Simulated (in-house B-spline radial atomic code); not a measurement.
# Xe¹³⁺: binding energies from hole states

Wanted: ΔSCF binding energies of Xe¹³⁺.

Program: in-house B-spline radial atomic code version 1. Level of theory: Dirac-Hartree-Fock, average of configuration, Fermi nucleus, basis-set limit. These are calculated values, not measurements, unless marked.

### Step 1. The system

* element: xenon (Z = 54)
* charge: +13
* electrons: 41
* configuration: [Kr] 4d5
* Hamiltonian: Dirac-Coulomb
* nucleus: Fermi, rms radius 4.786 fm

The outer shells:

[Kr] 4d5
```
[Kr] core
4d [↑ ][↑ ][↑ ][↑ ][↑ ]
```

The boxes draw the filling by Hund's rule, which heavy ions in jj coupling don't follow; these runs average over all states of the configuration.

Input settings:

```ini
Z = 54
electrons = 41.0
configuration = [Kr] 4d5
hamiltonian = dirac
method = hf
spin_polarised = False
nucleus = fermi
rms_radius = 4.7859
mass_number = 132
atomic_mass = 131.90415508346
speed_of_light = 137.035999084
```

From the earlier run of the reference: total energy -7389.190811 hartree. Levels, eight at most:

| orbital | occupation | energy (eV) | <r> (bohr) |
| --- | --- | --- | --- |
| 3p3/2 | 4 | -1229.77 | 0.3053 |
| 3d3/2 | 4 | -977.39 | 0.2768 |
| 3d5/2 | 6 | -964.05 | 0.2804 |
| 4s1/2 | 2 | -474.26 | 0.6904 |
| 4p1/2 | 2 | -417.19 | 0.7097 |
| 4p3/2 | 4 | -402.88 | 0.7306 |
| 4d3/2 | 2 | -315.02 | 0.7731 |
| 4d5/2 | 3 | -312.47 | 0.7800 |

### Step 2. The 1s hole

Changes to the settings of step 1:

```diff
@@ -1,4 +1,4 @@
 Z = 54
-electrons = 41.0
-configuration = [Kr] 4d5
+electrons = 40.0
+configuration = 1s1 2s2 2p6 3s2 3p6 3d10 4s2 4p6 4d5
 hamiltonian = dirac
```

Results of the run (chosen fields of its result record, rounded):

```text
{
  "status": "converged",
  "iterations": 9,
  "energy [hartree]": {"total": -6103.88579175, "kinetic": 6453.85163047, "nuclear": -14699.1654095, "coulomb": 2278.55015161, "exact_exchange": -137.122164341},
  "breit [hartree]": {"gaunt": 3.144991, "retardation": -0.4223971, "frequency_dependence": -0.03596802},
  "qed [hartree]": {"self_energy": 2.607403, "uehling": -0.3520648, "wichmann_kroll": 0.008331668},
  "recoil [hartree]": 0.01803814,
  "total_with_corrections [hartree]": -6098.91745755,
  "orbitals [hartree, bohr; first row names the columns]": [
    ["name", "occ", "eps", "<r>"],
    ["1s1/2", 1.0, -1318.693, 0.026566],
    ["2s1/2", 2.0, -220.68327, 0.1125],
    ["2p1/2", 2.0, -209.68519, 0.094435],
    ["2p3/2", 4.0, -196.93096, 0.10019],
    ["3s1/2", 2.0, -55.994561, 0.2984],
    ["3p1/2", 2.0, -50.912975, 0.28728],
    ["3p3/2", 4.0, -48.387143, 0.29838],
    ["3d3/2", 4.0, -38.970374, 0.2692],
    ["3d5/2", 6.0, -38.429653, 0.27278],
    ["4s1/2", 2.0, -18.977197, 0.67236],
    ["4p1/2", 2.0, -16.890021, 0.68666],
    ["4p3/2", 4.0, -16.311909, 0.70709],
    ["4d3/2", 2.0, -12.964026, 0.74153],
    ["4d5/2", 3.0, -12.856947, 0.74833]
  ],
  "sum_r [bohr^k]": {"-1": 272.2094, "1": 15.19404, "2": 9.291443},
  "energy_minus_base [hartree]": 1285.30502,
  "energy_minus_base_with_corrections [hartree]": 1280.76066
}
```

It took 0.56 s on 1 thread, shared host.

energy_minus_base is the energy less that of the reference run.

### Step 3. The 2s hole

Changes to the settings of step 2:

```diff
@@ -2,3 +2,3 @@
 electrons = 40.0
-configuration = 1s1 2s2 2p6 3s2 3p6 3d10 4s2 4p6 4d5
+configuration = 1s2 2s1 2p6 3s2 3p6 3d10 4s2 4p6 4d5
 hamiltonian = dirac
```

Results of the run:

```text
{
  "status": "converged",
  "iterations": 9,
  "energy [hartree]": {"total": -7177.57309634, "kinetic": 7613.29590654, "nuclear": -16983.635503, "coulomb": 2352.96829777, "exact_exchange": -160.201797647},
  "breit [hartree]": {"gaunt": 6.112895, "retardation": -0.6409306, "frequency_dependence": -0.06761267},
  "qed [hartree]": {"self_energy": 4.166764, "uehling": -0.5788734, "wichmann_kroll": 0.01370637},
  "recoil [hartree]": 0.01985656,
  "total_with_corrections [hartree]": -7168.54729116,
  "orbitals [hartree, bohr; first row names the columns]": [
    ["name", "occ", "eps", "<r>"],
    ["1s1/2", 2.0, -1295.4397, 0.026651],
    ["2s1/2", 1.0, -218.55446, 0.11391],
    ["2p1/2", 2.0, -205.48875, 0.095677],
    ["2p3/2", 4.0, -193.33973, 0.10137],
    ["3s1/2", 2.0, -55.556031, 0.29995],
    ["3p1/2", 2.0, -50.433443, 0.28957],
    ["3p3/2", 4.0, -47.9946, 0.30046],
    ["3d3/2", 4.0, -38.945865, 0.27015],
    ["3d5/2", 6.0, -38.418211, 0.27365],
    ["4s1/2", 2.0, -18.885415, 0.67531],
    ["4p1/2", 2.0, -16.792838, 0.69044],
    ["4p3/2", 4.0, -16.232243, 0.71046],
    ["4d3/2", 2.0, -12.962983, 0.74231],
    ["4d5/2", 3.0, -12.858254, 0.74895]
  ],
  "sum_r [bohr^k]": {"-1": 314.5161, "1": 15.17215, "2": 9.343144},
  "energy_minus_base [hartree]": 211.617714,
  "energy_minus_base_with_corrections [hartree]": 211.130822
}
```

Wall time 0.56 s (1 thread, shared host).

### Step 4. The 2p1/2 hole

In configurations, a minus sign after the shell means j = l − 1/2 and a plus sign j = l + 1/2; the count of electrons follows.

Changes to the settings of step 3:

```diff
@@ -2,3 +2,3 @@
 electrons = 40.0
-configuration = 1s2 2s1 2p6 3s2 3p6 3d10 4s2 4p6 4d5
+configuration = 1s2 2s2 2p-1 2p+4 3s2 3p6 3d10 4s2 4p6 4d5
 hamiltonian = dirac
```

Results of the run:

```text
{
  "status": "converged",
  "iterations": 9,
  "energy [hartree]": {"total": -7190.47523078, "kinetic": 7628.96704663, "nuclear": -17002.281976, "coulomb": 2343.50392808, "exact_exchange": -160.664229497},
  "breit [hartree]": {"gaunt": 5.874661, "retardation": -0.6013378, "frequency_dependence": -0.06490546},
  "qed [hartree]": {"self_energy": 4.404563, "uehling": -0.6093365, "wichmann_kroll": 0.01441395},
  "recoil [hartree]": 0.02102322,
  "total_with_corrections [hartree]": -7181.43614982,
  "orbitals [hartree, bohr; first row names the columns]": [
    ["name", "occ", "eps", "<r>"],
    ["1s1/2", 2.0, -1297.1789, 0.02663],
    ["2s1/2", 2.0, -218.26053, 0.11336],
    ["2p1/2", 1.0, -207.07458, 0.096115],
    ["2p3/2", 4.0, -194.45497, 0.10115],
    ["3s1/2", 2.0, -55.703511, 0.29972],
    ["3p1/2", 2.0, -50.376469, 0.28923],
    ["3p3/2", 4.0, -48.088763, 0.29998],
    ["3d3/2", 4.0, -38.881897, 0.27037],
    ["3d5/2", 6.0, -38.484509, 0.27309],
    ["4s1/2", 2.0, -18.914943, 0.67447],
    ["4p1/2", 2.0, -16.782283, 0.69063],
    ["4p3/2", 4.0, -16.25144, 0.70967],
    ["4d3/2", 2.0, -12.951064, 0.74285],
    ["4d5/2", 3.0, -12.870063, 0.74813]
  ],
  "sum_r [bohr^k]": {"-1": 314.8616, "1": 15.17749, "2": 9.334237},
  "energy_minus_base [hartree]": 198.71558,
  "energy_minus_base_with_corrections [hartree]": 198.241963
}
```

It took 0.55 s on 1 thread, shared host.

### Step 5. The 2p3/2 hole

Changes to the settings of step 4:

```diff
@@ -2,3 +2,3 @@
 electrons = 40.0
-configuration = 1s2 2s2 2p-1 2p+4 3s2 3p6 3d10 4s2 4p6 4d5
+configuration = 1s2 2s2 2p-2 2p+3 3s2 3p6 3d10 4s2 4p6 4d5
 hamiltonian = dirac
```

Results of the run:

```text
{
  "status": "converged",
  "iterations": 9,
  "energy [hartree]": {"total": -7202.40362195, "kinetic": 7667.20844644, "nuclear": -17055.4402346, "coulomb": 2346.95538237, "exact_exchange": -161.12721615},
  "breit [hartree]": {"gaunt": 6.03, "retardation": -0.6014345, "frequency_dependence": -0.05240074},
  "qed [hartree]": {"self_energy": 4.383741, "uehling": -0.6103344, "wichmann_kroll": 0.01444016},
  "recoil [hartree]": 0.0209348,
  "total_with_corrections [hartree]": -7193.21867563,
  "orbitals [hartree, bohr; first row names the columns]": [
    ["name", "occ", "eps", "<r>"],
    ["1s1/2", 2.0, -1296.4183, 0.026634],
    ["2s1/2", 2.0, -218.08883, 0.11341],
    ["2p1/2", 2.0, -206.43032, 0.095553],
    ["2p3/2", 3.0, -194.3635, 0.10188],
    ["3s1/2", 2.0, -55.685578, 0.29981],
    ["3p1/2", 2.0, -50.509745, 0.28921],
    ["3p3/2", 4.0, -47.996961, 0.29987],
    ["3d3/2", 4.0, -38.997118, 0.26974],
    ["3d5/2", 6.0, -38.39417, 0.27368],
    ["4s1/2", 2.0, -18.911308, 0.67461],
    ["4p1/2", 2.0, -16.80832, 0.68985],
    ["4p3/2", 4.0, -16.233012, 0.71033],
    ["4d3/2", 2.0, -12.972273, 0.7417],
    ["4d5/2", 3.0, -12.854081, 0.74909]
  ],
  "sum_r [bohr^k]": {"-1": 315.8461, "1": 15.17629, "2": 9.337799},
  "energy_minus_base [hartree]": 186.787189,
  "energy_minus_base_with_corrections [hartree]": 186.459437
}
```

Wall time 0.6 s (1 thread, shared host).

Radial density 4πr²n(r) and radial functions P(r) = rR(r):

```
r (bohr)      4πr²n    2p3/2    4d5/2
 0.00202      6.915   0.0166   0.0000
 0.00295      12.55   0.0340   0.0001
 0.00430      21.68   0.0687   0.0002
 0.00627      35.07   0.1366   0.0006
 0.00914      51.52   0.2650   0.0018
  0.0133      66.05   0.4953   0.0051
  0.0194      70.91   0.8846   0.0141
  0.0284      63.66   1.4779   0.0376
  0.0414      59.27   2.2155   0.0925
  0.0603      73.18   2.8689   0.2066
  0.0879      82.34   3.0211   0.4029
   0.128      65.63   2.3760   0.6411
   0.187      69.94   1.2371   0.7367
   0.273      72.48   0.3729   0.3903
   0.398      32.63   0.0586  -0.4475
   0.580      25.71   0.0027  -1.2092
   0.846      17.23  -0.0028  -1.1665
    1.23      2.592  -0.0012  -0.5309
    1.80    0.05606  -0.0001  -0.0923
    2.62  0.0001014   0.0000  -0.0044
```

Clear maxima of the radial density (full grid of the record): 0.019, 0.088, 0.23, 0.58 bohr.

X-ray form factor of the spherical density:

| sinθ/λ (1/Å) | f (electrons) |
| --- | --- |
| 0 | 40.000 |
| 0.1 | 39.323 |
| 0.2 | 37.415 |
| 0.3 | 34.610 |
| 0.4 | 31.341 |
| 0.6 | 24.970 |
| 0.8 | 20.175 |
| 1 | 16.982 |
| 1.4 | 12.733 |
| 1.8 | 9.356 |
| 2.5 | 5.825 |
| 4 | 3.761 |
| 6 | 2.121 |

### Step 6. The 3s hole

Changes to the settings of step 5:

```diff
@@ -2,3 +2,3 @@
 electrons = 40.0
-configuration = 1s2 2s2 2p-2 2p+3 3s2 3p6 3d10 4s2 4p6 4d5
+configuration = 1s2 2s2 2p6 3s1 3p6 3d10 4s2 4p6 4d5
 hamiltonian = dirac
```

Results of the run:

```text
{
  "status": "converged",
  "iterations": 9,
  "energy [hartree]": {"total": -7336.62379007, "kinetic": 7794.82288205, "nuclear": -17366.6399299, "coulomb": 2402.48079838, "exact_exchange": -167.287540576},
  "breit [hartree]": {"gaunt": 6.375549, "retardation": -0.659695, "frequency_dependence": -0.06552755},
  "qed [hartree]": {"self_energy": 4.344178, "uehling": -0.602757, "wichmann_kroll": 0.01426512},
  "recoil [hartree]": 0.02046061,
  "total_with_corrections [hartree]": -7327.19731617,
  "orbitals [hartree, bohr; first row names the columns]": [
    ["name", "occ", "eps", "<r>"],
    ["1s1/2", 2.0, -1290.5337, 0.02665],
    ["2s1/2", 2.0, -215.28221, 0.11405],
    ["2p1/2", 2.0, -202.65722, 0.096215],
    ["2p3/2", 4.0, -190.66105, 0.10194],
    ["3s1/2", 1.0, -55.215737, 0.3036],
    ["3p1/2", 2.0, -49.588504, 0.29237],
    ["3p3/2", 4.0, -47.202249, 0.30341],
    ["3d3/2", 4.0, -38.204179, 0.2741],
    ["3d5/2", 6.0, -37.703569, 0.27758],
    ["4s1/2", 2.0, -18.78179, 0.67763],
    ["4p1/2", 2.0, -16.694579, 0.6945],
    ["4p3/2", 4.0, -16.138606, 0.71454],
    ["4d3/2", 2.0, -12.879627, 0.74778],
    ["4d5/2", 3.0, -12.77794, 0.75432]
  ],
  "sum_r [bohr^k]": {"-1": 321.609, "1": 15.10641, "2": 9.391743},
  "energy_minus_base [hartree]": 52.5670207,
  "energy_minus_base_with_corrections [hartree]": 52.4807967
}
```

Run time: 0.55 s. Hardware: 1 thread, shared host.

### Step 7. The 3p1/2 hole

Changes to the settings of step 6:

```diff
@@ -2,3 +2,3 @@
 electrons = 40.0
-configuration = 1s2 2s2 2p6 3s1 3p6 3d10 4s2 4p6 4d5
+configuration = 1s2 2s2 2p6 3s2 3p-1 3p+4 3d10 4s2 4p6 4d5
 hamiltonian = dirac
```

Results of the run:

```text
{
  "status": "converged",
  "iterations": 9,
  "energy [hartree]": {"total": -7341.97944979, "kinetic": 7801.05255486, "nuclear": -17375.7071649, "coulomb": 2400.34955723, "exact_exchange": -167.674396951},
  "breit [hartree]": {"gaunt": 6.334393, "retardation": -0.652749, "frequency_dependence": -0.06532943},
  "qed [hartree]": {"self_energy": 4.393478, "uehling": -0.6089519, "wichmann_kroll": 0.0144087},
  "recoil [hartree]": 0.02068372,
  "total_with_corrections [hartree]": -7332.54351665,
  "orbitals [hartree, bohr; first row names the columns]": [
    ["name", "occ", "eps", "<r>"],
    ["1s1/2", 2.0, -1290.7764, 0.026648],
    ["2s1/2", 2.0, -215.49258, 0.1139],
    ["2p1/2", 2.0, -202.65782, 0.096321],
    ["2p3/2", 4.0, -190.81497, 0.10191],
    ["3s1/2", 2.0, -54.924327, 0.30222],
    ["3p1/2", 1.0, -49.945228, 0.29394],
    ["3p3/2", 4.0, -47.41056, 0.30314],
    ["3d3/2", 4.0, -38.084006, 0.27391],
    ["3d5/2", 6.0, -37.791679, 0.27742],
    ["4s1/2", 2.0, -18.817352, 0.67793],
    ["4p1/2", 2.0, -16.660692, 0.69402],
    ["4p3/2", 4.0, -16.151208, 0.71413],
    ["4d3/2", 2.0, -12.877603, 0.74784],
    ["4d5/2", 3.0, -12.784167, 0.75391]
  ],
  "sum_r [bohr^k]": {"-1": 321.7769, "1": 15.1103, "2": 9.390244},
  "energy_minus_base [hartree]": 47.211361,
  "energy_minus_base_with_corrections [hartree]": 47.1345962
}
```

It took 0.55 s on 1 thread, shared host.

### Step 8. The 3p3/2 hole

Changes to the settings of step 7:

```diff
@@ -2,3 +2,3 @@
 electrons = 40.0
-configuration = 1s2 2s2 2p6 3s2 3p-1 3p+4 3d10 4s2 4p6 4d5
+configuration = 1s2 2s2 2p6 3s2 3p-2 3p+3 3d10 4s2 4p6 4d5
 hamiltonian = dirac
```

Results of the run:

```text
{
  "status": "converged",
  "iterations": 9,
  "energy [hartree]": {"total": -7344.31181763, "kinetic": 7808.56215004, "nuclear": -17387.2707544, "coulomb": 2402.27133098, "exact_exchange": -167.87454428},
  "breit [hartree]": {"gaunt": 6.363994, "retardation": -0.6527402, "frequency_dependence": -0.06262849},
  "qed [hartree]": {"self_energy": 4.389579, "uehling": -0.6091783, "wichmann_kroll": 0.01441461},
  "recoil [hartree]": 0.02065693,
  "total_with_corrections [hartree]": -7334.84771926,
  "orbitals [hartree, bohr; first row names the columns]": [
    ["name", "occ", "eps", "<r>"],
    ["1s1/2", 2.0, -1290.6053, 0.026649],
    ["2s1/2", 2.0, -215.40414, 0.11392],
    ["2p1/2", 2.0, -202.7228, 0.096195],
    ["2p3/2", 4.0, -190.64696, 0.10204],
    ["3s1/2", 2.0, -54.888318, 0.30227],
    ["3p1/2", 2.0, -49.760163, 0.29228],
    ["3p3/2", 3.0, -47.418615, 0.30514],
    ["3d3/2", 4.0, -38.228948, 0.27411],
    ["3d5/2", 6.0, -37.629596, 0.27754],
    ["4s1/2", 2.0, -18.812282, 0.67813],
    ["4p1/2", 2.0, -16.701575, 0.69433],
    ["4p3/2", 4.0, -16.126302, 0.71329],
    ["4d3/2", 2.0, -12.880247, 0.74774],
    ["4d5/2", 3.0, -12.774356, 0.75455]
  ],
  "sum_r [bohr^k]": {"-1": 321.9911, "1": 15.10507, "2": 9.390163},
  "energy_minus_base [hartree]": 44.8789931,
  "energy_minus_base_with_corrections [hartree]": 44.8303936
}
```

Wall time 0.55 s (1 thread, shared host).

### Step 9. What the holes cost

| hole | ΔSCF (eV) | with Breit, QED, recoil (eV) | −ε of the parent (eV) | −ε less ΔSCF (eV) |
| --- | --- | --- | --- | --- |
| 1s | 34974.9 | 34851.3 | 35033.6 | 58.64 |
| 2s | 5758.41 | 5745.16 | 5786.01 | 27.60 |
| 2p1/2 | 5407.33 | 5394.44 | 5438.48 | 31.15 |
| 2p3/2 | 5082.74 | 5073.82 | 5112.51 | 29.77 |
| 3s | 1430.42 | 1428.08 | 1438.95 | 8.53 |
| 3p1/2 | 1284.69 | 1282.60 | 1293.73 | 9.04 |
| 3p3/2 | 1221.22 | 1219.90 | 1229.77 | 8.55 |

What this shows: Relaxation of the remaining electrons brings each binding energy under −ε, by 58.6 eV for 1s and 8.55 eV for 3p3/2. The difference of the 1s and 2p3/2 holes gives a Kα1 line at 29777.5 eV for this charge state (with Breit, QED and recoil). The spin-orbit splitting of the 2p hole is 320.62 eV with those corrections. Values are for the free ion, measured from the vacuum level.
